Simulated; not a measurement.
# SiS5: a trial structure relaxed

Aim: relax a trial structure of SiS5 and see where it ends.

Program: an electronic-structure code. Level of theory: DFT PBE, scalar-relativistic, plane waves, PAW. These are calculated values, not measurements.

## Step 1: The structure to begin with

The structure is hexagonal, space group P6/mmm (No. 191). The conventional cell has a = 5.912 Å, b = 5.912 Å, c = 4.703 Å, α = 90.00°, β = 90.00°, γ = 120.00°. Si (site symmetry 6/mmm) has 18 S at 3.41 to 3.78 Å as nearest neighbours. S (site symmetry -6m2) has 6 S at 2.91 Å as nearest neighbours. S (site symmetry mmm) is surrounded by 8 S at 2.91 to 2.96 Å.

Structure file:

```
CELL_PARAMETERS angstrom
5.91166 0.00000 0.00000
-2.95583 5.11965 0.00000
0.00000 0.00000 4.70256
ATOMIC_POSITIONS crystal
Si 0.00000 0.00000 0.00000
S 0.33333 0.66667 0.00000
S 0.66667 0.33333 0.00000
S 0.50000 0.00000 0.50000
S 0.50000 0.50000 0.50000
S 0.00000 0.50000 0.50000
```

The cell is invented: species swapped into a database cell of LaNi5 (P6/mmm, No. 191), with Si on the La sites and S on the Ni sites. Lengths come from tabulated atomic sizes and are only a guess.

## Step 2: The guess as it stands, on a coarse mesh

input.yaml reads:

```yaml
crystal:
  lattice:
    - [5.91166314, 0.0, 0.0]
    - [-2.95583157, 5.11965046, 0.0]
    - [0.0, 0.0, 4.70255848]
  atoms:
    - { symbol: Si, position: [0.0, 0.0, 0.0] }
    - { symbol: S, position: [0.33333333, 0.66666667, 0.0] }
    - { symbol: S, position: [0.66666667, 0.33333333, 0.0] }
    - { symbol: S, position: [0.5, 0.0, 0.5] }
    - { symbol: S, position: [0.5, 0.5, 0.5] }
    - { symbol: S, position: [0.0, 0.5, 0.5] }
basis:
  ecutwfc: 420
kpoints:
  mp_grid: { grid: [3, 3, 4] }
hamiltonian:
  xc: pbe
scf:
  occupations: { method: gaussian, width: 0.1 }
  lower_state_search: "off"
output:
  forces: true
  stress: true
  eigenvalues: true
```

Started as:

```console
$ dft run input.yaml --threads 1 --pin off --max-ram 2048MiB --backend cpu --events-out ev --progress --plain --runs-dir out
```

Log, cut to the lines that bear on the results:

```text
[...]
SCF converged after 6 iterations
Free energy (F): -5137.837241 eV
[...]
E sigma→0 (E₀):  -5137.819524 eV
Entropy (-TS):   -0.035433 eV (-5.906 meV/atom)
Fermi energy:    4.477141 eV
[...]
--- Forces (eV/Å), atoms counted from 1 ---
  atom   1  Si     0.00000000     0.00000000     0.00000000
  atom   2  S     -0.00000000     0.00000000     0.00000000
  atom   3  S      0.00000000    -0.00000000     0.00000000
  atom   4  S      0.00000000    -0.00000000     0.00000000
  atom   5  S     -0.00000000     0.00000000     0.00000000
  atom   6  S     -0.00000000    -0.00000000     0.00000000
[...]
--- Stress (GPa, compression-positive) ---
       -8.945457      -0.000000       0.000000
        0.000000      -8.945457       0.000000
        0.000000       0.000000     -12.983860
  P = ⅓ Tr σ = -10.2916 GPa (-102.916 kbar)
--- Band table (eV; the first three rows and the last of 9) ---
  k-point 0: bands = ["-9.9694", "-7.4120", "-7.0382", "-7.0382", "-6.5375", "-2.4766", "-0.8335", "-0.0059", "0.3278", "0.3278", "2.0850", "2.0850", "2.2412", "2.8456", "2.8456", "3.7045", "3.7045", "5.0908", "5.0908", "5.1433", "5.1458", "6.8902", "6.8902"]
[...]
```

It took 1.9 s on 1 thread of Arm Neoverse V1, shared host; peak memory 0.34 GiB.

The probe gives pressure -10.3 GPa, largest force 0.00 eV/Å, gap on this mesh none (metal). A cheap, loose relaxation comes first.

## Step 3: A loose first relaxation

input.yaml, as its differences from that of step 2:

```diff
@@ -25 +25,6 @@
   eigenvalues: true
+relax:
+  adjacent_minimum: "off"
+  f_tol: 0.04
+  max_steps: 70
+  cell: { stress_tol: 0.4 }
```

Started as:

```console
$ dft run input.yaml --threads 1 --pin off --max-ram 2048MiB --backend cpu --events-out ev --progress --plain --runs-dir out
```

Log:

```text
Warning: RAYON_NUM_THREADS=1 ignored (pool sized by the plan → 1); use --threads N
Engine: dft, aarch64-unknown-linux-gnu
Pseudopotentials: kind: paw
Pseudopotential: Si, paw, valence charge 4, recommended cutoff 420 eV (normal), Si.paw
Pseudopotential: S, paw, valence charge 6, recommended cutoff 420 eV (normal), S.paw
Functional definition: PBE
  parameter kappa = 0.804
  parameter beta = 0.06672455060314922
  exchange = pbe_x(kappa = kappa, mu = beta*pi^2/3)
  correlation = pbe_c(beta = beta)
Crystal: 6 atoms, lattice volume = 142.326 Å³
Basis set: ecut = 420 eV, 2775 PW (Γ), exchange–correlation on 80×80×64 points (8 copies of the dense FFT grid, shifted against one another)
Bands: 23, of which v1, the nominal top of the filled ones, is band 17 counted from 1 (16 counted from 0)
Symmetry: 24 space group operations
Space group: P6/mmm (ITA 191), of the structure as read, at distance tolerance 5.2e-5 Å
k-points: 9 of 36
Non-local potential: Si, projectors of the file, l = 0: 2, l = 1: 2, l = 2: 2
Non-local potential: S, projectors of the file, l = 0: 2, l = 1: 2, l = 2: 2
PAW form: soft (Blöchl's): semilocal exchange-correlation on the pseudo side does not see the compensation charge
PAW one-centre angular grid: Si, 110 points (default); XC on 64 Gauss nodes
PAW one-centre angular grid: S, 110 points (default); XC on 64 Gauss nodes
Initial density: superposition of atomic densities (neutral atoms: chi_scale 0, normalization atom), corrected by the library's trained network
Initial wavefunctions: pseudopotential atomic-orbital guess
Functional: x = pbe(κ = 0.804, μ = 0.2195149727645171), c = pbe(β = 0.06672455060314922)
SCF iter   1: F=—  HF=-5137.845665 eV  |F-HF|=—  |Δ(HF+E_count)|=         —  Δρ=4.43e-3  dr2=7.47e-2  ethr=1.77e-3  ⟨swp⟩=7.3  Hψ=973  notcnv=0
preconditioner: auto → Kerker (q_TF=auto, 2.149 Å⁻¹)  [metal: Δε(μ)=0.038 eV  Ē_g=6.461 eV  σ=0.100 eV  W_gap=0.21  n_scr=26 (ndim 8)  ℏωp=18.1 eV  f_vac=0.000  D(μ)=7.25/eV (n_scr^D=70)]
SCF iter   2: F=—  HF=-5137.839076 eV  |F-HF|=—  |Δ(HF+E_count)|=   6.59e-3  Δρ=2.27e-3  dr2=2.21e-2  ethr=2.20e-4  ⟨swp⟩=1.0  Hψ=279  notcnv=0
SCF iter   3: F=—  HF=-5137.837023 eV  |F-HF|=—  |Δ(HF+E_count)|=   2.05e-3  Δρ=3.00e-4  dr2=2.56e-4  ethr=6.51e-5  ⟨swp⟩=1.6  Hψ=206  notcnv=0
SCF iter   4: F=—  HF=-5137.837071 eV  |F-HF|=—  |Δ(HF+E_count)|=   4.77e-5  Δρ=7.79e-5  dr2=1.58e-5  ethr=7.54e-7  ⟨swp⟩=2.1  Hψ=308  notcnv=0
SCF iter   5: F=—  HF=-5137.837241 eV  |F-HF|=—  |Δ(HF+E_count)|=   1.70e-4  Δρ=1.62e-5  dr2=4.52e-7  ethr=4.64e-8  ⟨swp⟩=2.1  Hψ=300  notcnv=0
SCF iter   6: F=-5137.837241 eV  HF=-5137.837241 eV  |F-HF|=5.31e-8  |Δ(HF+E_count)|=   4.80e-7  Δρ=4.69e-6  dr2=3.17e-8  ethr=2.94e-10  ⟨swp⟩=7.2  Hψ=969  notcnv=0
SCF 1 converged in 6 iterations: F = -5137.837241 eV  dr2 = 3.17e-8
relax step   1: F+E_penalty+E_count = -5137.83724103 eV  Δ(F+E_penalty+E_count) = +0.000e0 eV  max|allowed force component| = 1.850e-17 eV/Å  Δτ_max = 0.0000 Å  P = -10.292 GPa  Ω = 142.326 Å³  (6 SCF iters, dr2 threshold 1.00e-7 eV, accepted)
Crystal: 6 atoms, lattice volume = 126.679 Å³
Basis set: ecut = 420 eV, 2499 PW (Γ), exchange–correlation on 80×80×64 points (8 copies of the dense FFT grid, shifted against one another)
Initial density: handed on by an earlier stage of this run
Initial wavefunctions: those handed on with the density
iter 1 solved again at ethr=1.98e-4 eV; its pass at ethr=3.10e-3 eV (dr2=6.73e-2 eV) is discarded
SCF iter   1: F=—  HF=-5138.793351 eV  |F-HF|=—  |Δ(HF+E_count)|=         —  Δρ=4.04e-3  dr2=6.54e-2  ethr=1.98e-4  ⟨swp⟩=1.1  Hψ=1269  notcnv=0
preconditioner: auto → Kerker (q_TF=auto, 2.191 Å⁻¹)  [metal: Δε(μ)=0.057 eV  Ē_g=6.954 eV  σ=0.100 eV  W_gap=0.31  n_scr=20 (ndim 8)  ℏωp=19.2 eV  f_vac=0.000  D(μ)=6.89/eV (n_scr^D=70)]
SCF iter   2: F=—  HF=-5138.786823 eV  |F-HF|=—  |Δ(HF+E_count)|=   6.53e-3  Δρ=2.14e-3  dr2=2.23e-2  ethr=1.92e-4  ⟨swp⟩=1.0  Hψ=207  notcnv=0
SCF iter   3: F=—  HF=-5138.783305 eV  |F-HF|=—  |Δ(HF+E_count)|=   3.52e-3  Δρ=4.84e-4  dr2=9.93e-4  ethr=6.55e-5  ⟨swp⟩=1.2  Hψ=209  notcnv=0
SCF iter   4: F=—  HF=-5138.783226 eV  |F-HF|=—  |Δ(HF+E_count)|=   7.91e-5  Δρ=9.51e-5  dr2=1.50e-5  ethr=2.92e-6  ⟨swp⟩=2.1  Hψ=297  notcnv=0
SCF iter   5: F=—  HF=-5138.783435 eV  |F-HF|=—  |Δ(HF+E_count)|=   2.09e-4  Δρ=2.72e-5  dr2=1.37e-6  ethr=4.40e-8  ⟨swp⟩=2.1  Hψ=297  notcnv=0
SCF iter   6: F=-5138.783436 eV  HF=-5138.783436 eV  |F-HF|=2.81e-8  |Δ(HF+E_count)|=   1.21e-6  Δρ=6.73e-6  dr2=1.31e-7  ethr=1.76e-9  ⟨swp⟩=5.4  Hψ=882  notcnv=0
SCF 2 converged in 6 iterations: F = -5138.783436 eV  dr2 = 1.31e-7
relax step   2: F+E_penalty+E_count = -5138.78343589 eV  Δ(F+E_penalty+E_count) = -9.462e-1 eV  max|allowed force component| = 1.557e-16 eV/Å  Δτ_max = 0.0000 Å  P = -7.867 GPa  Ω = 126.679 Å³  energy of the carried Pulay correction = +4.607e-4 eV  (6 SCF iters, dr2 threshold 6.00e-7 eV, accepted)
Crystal: 6 atoms, lattice volume = 114.979 Å³
Basis set: ecut = 420 eV, 2247 PW (Γ), exchange–correlation on 80×80×64 points (8 copies of the dense FFT grid, shifted against one another)
iter 1 solved again at ethr=4.23e-4 eV; its pass at ethr=3.10e-3 eV (dr2=1.44e-1 eV) is discarded
SCF iter   1: F=—  HF=-5139.343288 eV  |F-HF|=—  |Δ(HF+E_count)|=         —  Δρ=5.63e-3  dr2=1.16e-1  ethr=4.23e-4  ⟨swp⟩=1.0  Hψ=1226  notcnv=0
preconditioner: auto → Resta (q_TF=auto, 2.227 Å⁻¹)  ε∞=8.4  [insulator: Δε(μ)=0.168 eV  Ē_g=7.429 eV  σ=0.100 eV  W_gap=0.64  n_scr=20 (ndim 8)  ℏωp=20.2 eV  f_vac=0.000  D(μ)=3.76/eV (n_scr^D=26)  ε∞_Penn≈8.4]
SCF iter   2: F=—  HF=-5139.329532 eV  |F-HF|=—  |Δ(HF+E_count)|=   1.38e-2  Δρ=2.98e-3  dr2=3.56e-2  ethr=3.41e-4  ⟨swp⟩=1.0  Hψ=207  notcnv=0
SCF iter   3: F=—  HF=-5139.323283 eV  |F-HF|=—  |Δ(HF+E_count)|=   6.25e-3  Δρ=5.02e-4  dr2=4.72e-4  ethr=1.05e-4  ⟨swp⟩=1.1  Hψ=208  notcnv=0
SCF iter   4: F=—  HF=-5139.323378 eV  |F-HF|=—  |Δ(HF+E_count)|=   9.50e-5  Δρ=1.23e-4  dr2=1.30e-5  ethr=1.39e-6  ⟨swp⟩=2.3  Hψ=313  notcnv=0
SCF iter   5: F=—  HF=-5139.323388 eV  |F-HF|=—  |Δ(HF+E_count)|=   1.01e-5  Δρ=2.11e-5  dr2=7.93e-7  ethr=3.83e-8  ⟨swp⟩=2.2  Hψ=310  notcnv=0
SCF iter   6: F=-5139.323389 eV  HF=-5139.323389 eV  |F-HF|=3.12e-9  |Δ(HF+E_count)|=   3.79e-7  Δρ=5.25e-6  dr2=6.18e-8  ethr=1.76e-9  ⟨swp⟩=5.1  Hψ=877  notcnv=0
SCF 3 converged in 6 iterations: F = -5139.323389 eV  dr2 = 6.18e-8
relax step   3: F+E_penalty+E_count = -5139.32338858 eV  Δ(F+E_penalty+E_count) = -5.400e-1 eV  max|allowed force component| = 1.573e-16 eV/Å  Δτ_max = 0.0000 Å  P = -4.282 GPa  Ω = 114.979 Å³  energy of the carried Pulay correction = +8.442e-4 eV  (6 SCF iters, dr2 threshold 6.00e-7 eV, accepted)
Crystal: 6 atoms, lattice volume = 107.647 Å³
Basis set: ecut = 420 eV, 2137 PW (Γ), exchange–correlation on 80×80×64 points (8 copies of the dense FFT grid, shifted against one another)
iter 1 solved again at ethr=1.50e-4 eV; its pass at ethr=3.10e-3 eV (dr2=5.10e-2 eV) is discarded
SCF iter   1: F=—  HF=-5139.521412 eV  |F-HF|=—  |Δ(HF+E_count)|=         —  Δρ=3.76e-3  dr2=3.75e-2  ethr=1.50e-4  ⟨swp⟩=1.8  Hψ=1315  notcnv=0
preconditioner: auto → Resta (q_TF=auto, 2.251 Å⁻¹)  ε∞=8.0  [insulator: Δε(μ)=0.256 eV  Ē_g=7.861 eV  σ=0.100 eV  W_gap=0.63  n_scr=20 (ndim 8)  ℏωp=20.9 eV  f_vac=0.000  D(μ)=2.84/eV (n_scr^D=20)  ε∞_Penn≈8.0]
SCF iter   2: F=—  HF=-5139.516749 eV  |F-HF|=—  |Δ(HF+E_count)|=   4.66e-3  Δρ=2.07e-3  dr2=1.20e-2  ethr=1.10e-4  ⟨swp⟩=1.0  Hψ=207  notcnv=0
SCF iter   3: F=—  HF=-5139.514653 eV  |F-HF|=—  |Δ(HF+E_count)|=   2.10e-3  Δρ=3.36e-4  dr2=1.30e-4  ethr=3.51e-5  ⟨swp⟩=1.6  Hψ=234  notcnv=0
SCF iter   4: F=—  HF=-5139.514582 eV  |F-HF|=—  |Δ(HF+E_count)|=   7.03e-5  Δρ=7.06e-5  dr2=4.53e-6  ethr=3.84e-7  ⟨swp⟩=2.2  Hψ=326  notcnv=0
iter 5 did not close the SCF: its close was put off for the readings that it lacked (scf_convergence_deferred on its scf_iter line)
SCF iter   5: F=-5139.514584 eV  HF=-5139.514584 eV  |F-HF|=7.59e-8  |Δ(HF+E_count)|=   1.77e-6  Δρ=1.57e-5  dr2=3.53e-7  ethr=1.33e-8  ⟨swp⟩=2.3  Hψ=329  notcnv=0
SCF iter   6: F=-5139.514584 eV  HF=-5139.514584 eV  |F-HF|=1.68e-9  |Δ(HF+E_count)|=   1.54e-7  Δρ=3.43e-6  dr2=1.98e-8  ethr=1.04e-9  ⟨swp⟩=2.3  Hψ=716  notcnv=0
SCF 4 converged in 6 iterations: F = -5139.514584 eV  dr2 = 1.98e-8
relax step   4: F+E_penalty+E_count = -5139.51458414 eV  Δ(F+E_penalty+E_count) = -1.912e-1 eV  max|allowed force component| = 1.002e-16 eV/Å  Δτ_max = 0.0000 Å  P = -0.200 GPa  Ω = 107.647 Å³  energy of the carried Pulay correction = +1.107e-3 eV  (6 SCF iters, dr2 threshold 6.00e-7 eV, accepted)
Crystal: 6 atoms, lattice volume = 107.285 Å³
Basis set: ecut = 420 eV, 2113 PW (Γ), exchange–correlation on 80×80×64 points (8 copies of the dense FFT grid, shifted against one another)
iter 1 solved again at ethr=4.47e-7 eV; its pass at ethr=3.10e-3 eV (dr2=1.52e-4 eV) is discarded
SCF iter   1: F=—  HF=-5139.515287 eV  |F-HF|=—  |Δ(HF+E_count)|=         —  Δρ=2.96e-4  dr2=1.53e-4  ethr=4.47e-7  ⟨swp⟩=3.0  Hψ=1263  notcnv=0
preconditioner: auto → Resta (q_TF=auto, 2.253 Å⁻¹)  ε∞=8.0  [insulator: Δε(μ)=0.310 eV  Ē_g=7.903 eV  σ=0.100 eV  W_gap=0.76  n_scr=20 (ndim 8)  ℏωp=20.9 eV  f_vac=0.000  D(μ)=3.12/eV (n_scr^D=26)  ε∞_Penn≈8.0]
SCF iter   2: F=—  HF=-5139.515163 eV  |F-HF|=—  |Δ(HF+E_count)|=   1.24e-4  Δρ=1.70e-4  dr2=5.21e-5  ethr=4.47e-7  ⟨swp⟩=1.0  Hψ=207  notcnv=0
SCF iter   3: F=—  HF=-5139.515153 eV  |F-HF|=—  |Δ(HF+E_count)|=   9.88e-6  Δρ=2.18e-5  dr2=6.60e-7  ethr=1.53e-7  ⟨swp⟩=2.1  Hψ=291  notcnv=0
iter 4 did not close the SCF: its close was put off for the readings that it lacked (scf_convergence_deferred on its scf_iter line)
SCF iter   4: F=-5139.515153 eV  HF=-5139.515153 eV  |F-HF|=6.28e-10  |Δ(HF+E_count)|=   1.16e-7  Δρ=5.41e-6  dr2=3.47e-8  ethr=1.94e-9  ⟨swp⟩=2.3  Hψ=341  notcnv=0
iter 5 did not close the SCF: its close was put off for the readings that it lacked (scf_convergence_deferred on its scf_iter line)
SCF iter   5: F=-5139.515153 eV  HF=-5139.515153 eV  |F-HF|=4.07e-10  |Δ(HF+E_count)|=   8.71e-9  Δρ=9.84e-7  dr2=1.25e-9  ethr=1.02e-10  ⟨swp⟩=2.3  Hψ=312  notcnv=0
SCF iter   6: F=-5139.515153 eV  HF=-5139.515153 eV  |F-HF|=1.64e-11  |Δ(HF+E_count)|=  6.24e-10  Δρ=1.77e-7  dr2=3.98e-11  ethr=3.66e-12  ⟨swp⟩=1.0  Hψ=535  notcnv=0
SCF 5 converged in 6 iterations: F = -5139.515153 eV  dr2 = 3.98e-11
relax step   5: F+E_penalty+E_count = -5139.51515286 eV  Δ(F+E_penalty+E_count) = -5.687e-4 eV  max|allowed force component| = 7.324e-17 eV/Å  Δτ_max = 0.0000 Å  P = +0.109 GPa  Ω = 107.285 Å³  energy of the carried Pulay correction = +1.120e-3 eV  (6 SCF iters, dr2 threshold 6.00e-7 eV, accepted)
Basis set: ecut = 420 eV, 2113 PW (Γ), exchange–correlation on 80×80×54 points (8 copies of the dense FFT grid, shifted against one another)
Initial wavefunctions: pseudopotential atomic-orbital guess (no wavefunctions were taken with the density)
iter 1 solved again at ethr=3.41e-7 eV; its pass at ethr=3.10e-3 eV (dr2=1.16e-4 eV) is discarded
SCF iter   1: F=—  HF=-5139.514191 eV  |F-HF|=—  |Δ(HF+E_count)|=         —  Δρ=8.37e-5  dr2=5.83e-7  ethr=3.41e-7  ⟨swp⟩=3.0  Hψ=1608  notcnv=0
preconditioner: auto → Resta (q_TF=auto, 2.253 Å⁻¹)  ε∞=8.0  [insulator: Δε(μ)=0.308 eV  Ē_g=7.903 eV  σ=0.100 eV  W_gap=0.75  n_scr=20 (ndim 8)  ℏωp=20.9 eV  f_vac=0.000  D(μ)=3.11/eV (n_scr^D=26)  ε∞_Penn≈8.0]
SCF iter   2: F=—  HF=-5139.514131 eV  |F-HF|=—  |Δ(HF+E_count)|=   6.00e-5  Δρ=4.39e-5  dr2=1.61e-7  ethr=1.72e-9  ⟨swp⟩=2.6  Hψ=350  notcnv=0
iter 3 did not close the SCF: its close was put off for the readings that it lacked (scf_convergence_deferred on its scf_iter line)
SCF iter   3: F=-5139.514132 eV  HF=-5139.514132 eV  |F-HF|=9.05e-10  |Δ(HF+E_count)|=   1.20e-6  Δρ=1.18e-6  dr2=1.68e-9  ethr=4.74e-10  ⟨swp⟩=2.0  Hψ=359  notcnv=0
iter 4 did not close the SCF: its close was put off for the readings that it lacked (scf_convergence_deferred on its scf_iter line)
SCF iter   4: F=-5139.514132 eV  HF=-5139.514132 eV  |F-HF|=6.18e-11  |Δ(HF+E_count)|=  8.46e-11  Δρ=2.93e-7  dr2=1.13e-10  ethr=4.95e-12  ⟨swp⟩=1.1  Hψ=208  notcnv=0
iter 5 did not close the SCF: its close was put off for the readings that it lacked (scf_convergence_deferred on its scf_iter line)
SCF iter   5: F=-5139.514132 eV  HF=-5139.514132 eV  |F-HF|=9.09e-13  |Δ(HF+E_count)|=    0.00e0  Δρ=3.08e-8  dr2=1.96e-12  ethr=1.00e-12  ⟨swp⟩=1.0  Hψ=207  notcnv=0
SCF iter   6: F=-5139.514132 eV  HF=-5139.514132 eV  |F-HF|=0.00e0  |Δ(HF+E_count)|=  9.09e-13  Δρ=7.69e-9  dr2=1.23e-13  ethr=1.00e-12  ⟨swp⟩=1.2  Hψ=452  notcnv=0
SCF 6 converged in 6 iterations: F = -5139.514132 eV  dr2 = 1.23e-13
relax step   6: F+E_penalty+E_count = -5139.51413215 eV  Δ(F+E_penalty+E_count) = +1.021e-3 eV  max|allowed force component| = 8.481e-17 eV/Å  Δτ_max = 0.0000 Å  P = +0.109 GPa  Ω = 107.285 Å³  stress off target by 1.35e-1 GPa  SCF on the basis re-selected at this cell (its energy is not comparable with the rows above)  (6 SCF iters)
basis re-selected at this cell: Δ(F+E_penalty+E_count) = +1.021e-3 eV, ΔP = +0.000 GPa vs the last step (what re-selecting the basis moved, of the pressure what is left beyond the Pulay correction that the steps carried, after the strain that the cell walked since its last selection, with what the two solves' SCF thresholds leave and, on support functions, any second-order correction that the steps lacked; it is no measure of the basis error at this ecutwfc). The dense FFT grid was sized anew with the basis: this SCF ran on 40×40×27 points, the steps before it on 40×40×32, so part of this shift can come from that change (see relax.cell in the input reference). This SCF's stress stands 1.35e-1 GPa from its target on what of the cell is left free (relax.cell.stress_tol is 4.00e-1 GPa) and its largest allowed force component is 8.48e-17 eV/Å (relax.f_tol is 4.00e-2 eV/Å): within both
SCF converged after 6 iterations
Free energy (F): -5139.514132 eV
Harris-Foulkes:  -5139.514132 eV  (|F-HF|=0.00e0)
Internal energy: -5139.498589 eV  (E = F + TS)
E sigma→0 (E₀):  -5139.506361 eV
Entropy (-TS):   -0.015543 eV (-2.590 meV/atom)
Fermi energy:    8.027575 eV
--- Per-component energies (eV) ---
  E_band       = 47.460465
  E_kinetic    = 557.455107
  E_local      = -550.104152  (includes V_loc(G=0)·N_el)
  E_nonlocal   = 173.133441
  E_hartree    = 184.095775
  E_xc         = -534.458959
  E_vxc        = -475.854114  (∫ρ·V_xc dr)
  E_paw        = -3511.644359  (= ΣΔE_a)
  E_vpaw       = -25.361385  (= ΣTr[D̂ρ^β])
  E_aug_tail   = 0.000018  (compensation charges beyond the density's cutoff)
  E_ewald      = -1457.975461
  E_smearing   = -0.015543  (= −TS)
  E_closure    = 0.000000  (closes the sum)
  Σ components = -5139.514132   (vs F -5139.514132, Δ=0.00e0)
--- Forces (eV/Å), atoms counted from 1 ---
  atom   1  Si     0.00000000     0.00000000     0.00000000
  atom   2  S     -0.00000000    -0.00000000    -0.00000000
  atom   3  S      0.00000000     0.00000000     0.00000000
  atom   4  S      0.00000000     0.00000000     0.00000000
  atom   5  S      0.00000000    -0.00000000     0.00000000
  atom   6  S      0.00000000     0.00000000     0.00000000
  max |Σ_I F_I| component: 1.85e-17 eV/Å
--- Stress (GPa, compression-positive) ---
        0.096198      -0.000000      -0.000000
        0.000000       0.096198       0.000000
       -0.000000       0.000000       0.134524
  P = ⅓ Tr σ = 0.1090 GPa (1.090 kbar)
--- Band table (eV; the first three rows and the last of 9) ---
  k-point 0: bands = ["-9.0083", "-5.4571", "-4.5721", "-4.5721", "-2.3936", "0.8006", "0.9419", "1.9032", "1.9032", "3.2572", "4.4359", "5.3310", "5.3310", "5.4581", "5.4581", "7.2703", "7.2703", "8.4220", "8.4220", "8.6151", "9.4619", "11.5736", "11.5736"]
  k-point 1: bands = ["-8.5071", "-5.1270", "-4.5136", "-4.3512", "-4.3512", "0.6020", "1.1506", "2.3699", "2.3699", "2.5962", "2.5962", "3.6015", "6.1664", "6.1664", "7.7490", "7.9107", "8.3192", "8.3192", "8.6807", "8.7703", "8.7703", "10.8442", "10.8442"]
  k-point 2: bands = ["-7.3421", "-6.5563", "-4.6773", "-4.0888", "-4.0888", "-0.8126", "1.4297", "1.4297", "1.4775", "3.3119", "3.3119", "4.5420", "4.5420", "6.4254", "7.5743", "7.7712", "8.7488", "9.0997", "9.0997", "9.6909", "9.6909", "10.7226", "10.7226"]
  k-point 8: bands = ["-6.2022", "-6.2022", "-5.7376", "-5.7376", "-4.2424", "-0.1629", "2.4635", "2.4635", "2.8134", "3.0917", "3.0917", "3.6616", "6.4140", "6.4140", "6.4994", "7.1190", "8.6723", "8.6723", "9.0205", "9.6568", "9.6568", "9.8516", "9.8516"]
--- Relaxed structure (5 steps of the walk, 5 accepted, 1 SCFs on fresh bases) ---
  F+E_penalty+E_count = -5139.51413215 eV   max|allowed force component| = 8.481e-17 eV/Å   (the final SCF, on the basis selected at the relaxed cell)
  cell:  # Å, volume = 107.2851 Å³
    - [5.565520821833425, 1.1630208332972654e-33, 5.996826171689025e-34]
    - [-2.7827604109167123, 4.8198824169989924, -4.572171815166354e-34]
    - [4.770303228214307e-34, -1.445546432792214e-34, 3.9994229497642064]
  atoms:
    - { symbol: Si, position: [1.4651013922344472e-34, 5.433767072336064e-35, 2.0590230357872116e-84] }
    - { symbol: S, position: [0.3333333333333333, 0.6666666666666666, -1.0691058840368783e-50] }
    - { symbol: S, position: [0.6666666666666666, 0.3333333333333333, 1.0691058840368783e-50] }
    - { symbol: S, position: [0.5, 1.711114150182752e-35, 0.5] }
    - { symbol: S, position: [0.5, 0.5, 0.5] }
    - { symbol: S, position: [-3.535802606896989e-35, 0.5, 0.5] }
```

It took 12 s on 1 thread of Arm Neoverse V1, shared host; peak memory 0.35 GiB.

Step by step:

| step | energy from step 1 (eV/cell) | largest force component (eV/Å) | pressure (GPa) | volume (Å³) |
| --- | --- | --- | --- | --- |
| 1 | 0.0000 | 0.0000 | -10.29 | 142.33 |
| 2 | -0.9462 | 0.0000 | -7.87 | 126.68 |
| 3 | -1.4861 | 0.0000 | -4.28 | 114.98 |
| 4 | -1.6773 | 0.0000 | -0.20 | 107.65 |
| 5 | -1.6779 | 0.0000 | 0.11 | 107.29 |
| 6 | -1.6769 | 0.0000 | 0.11 | 107.29 |

Step 1 is the start. Step 6 repeats the geometry before it on a plane-wave basis chosen anew for that cell, so its energy need not be comparable with the rows above.

|  | before | after | change |
| --- | --- | --- | --- |
| a (Å) | 5.912 | 5.566 | -5.9 % |
| b (Å) | 5.912 | 5.566 | -5.9 % |
| c (Å) | 4.703 | 3.999 | -15.0 % |
| volume (Å³/atom) | 23.72 | 17.88 | -24.6 % |
| shortest distance (Å) | 2.905 | 2.565 | -11.7 % |
| space group (0.01 Å) | P6/mmm | P6/mmm | same |

The run keeps the 24 symmetry operations of the start, so it could not have lowered the symmetry.

(Part 1 of 2 ends here.)
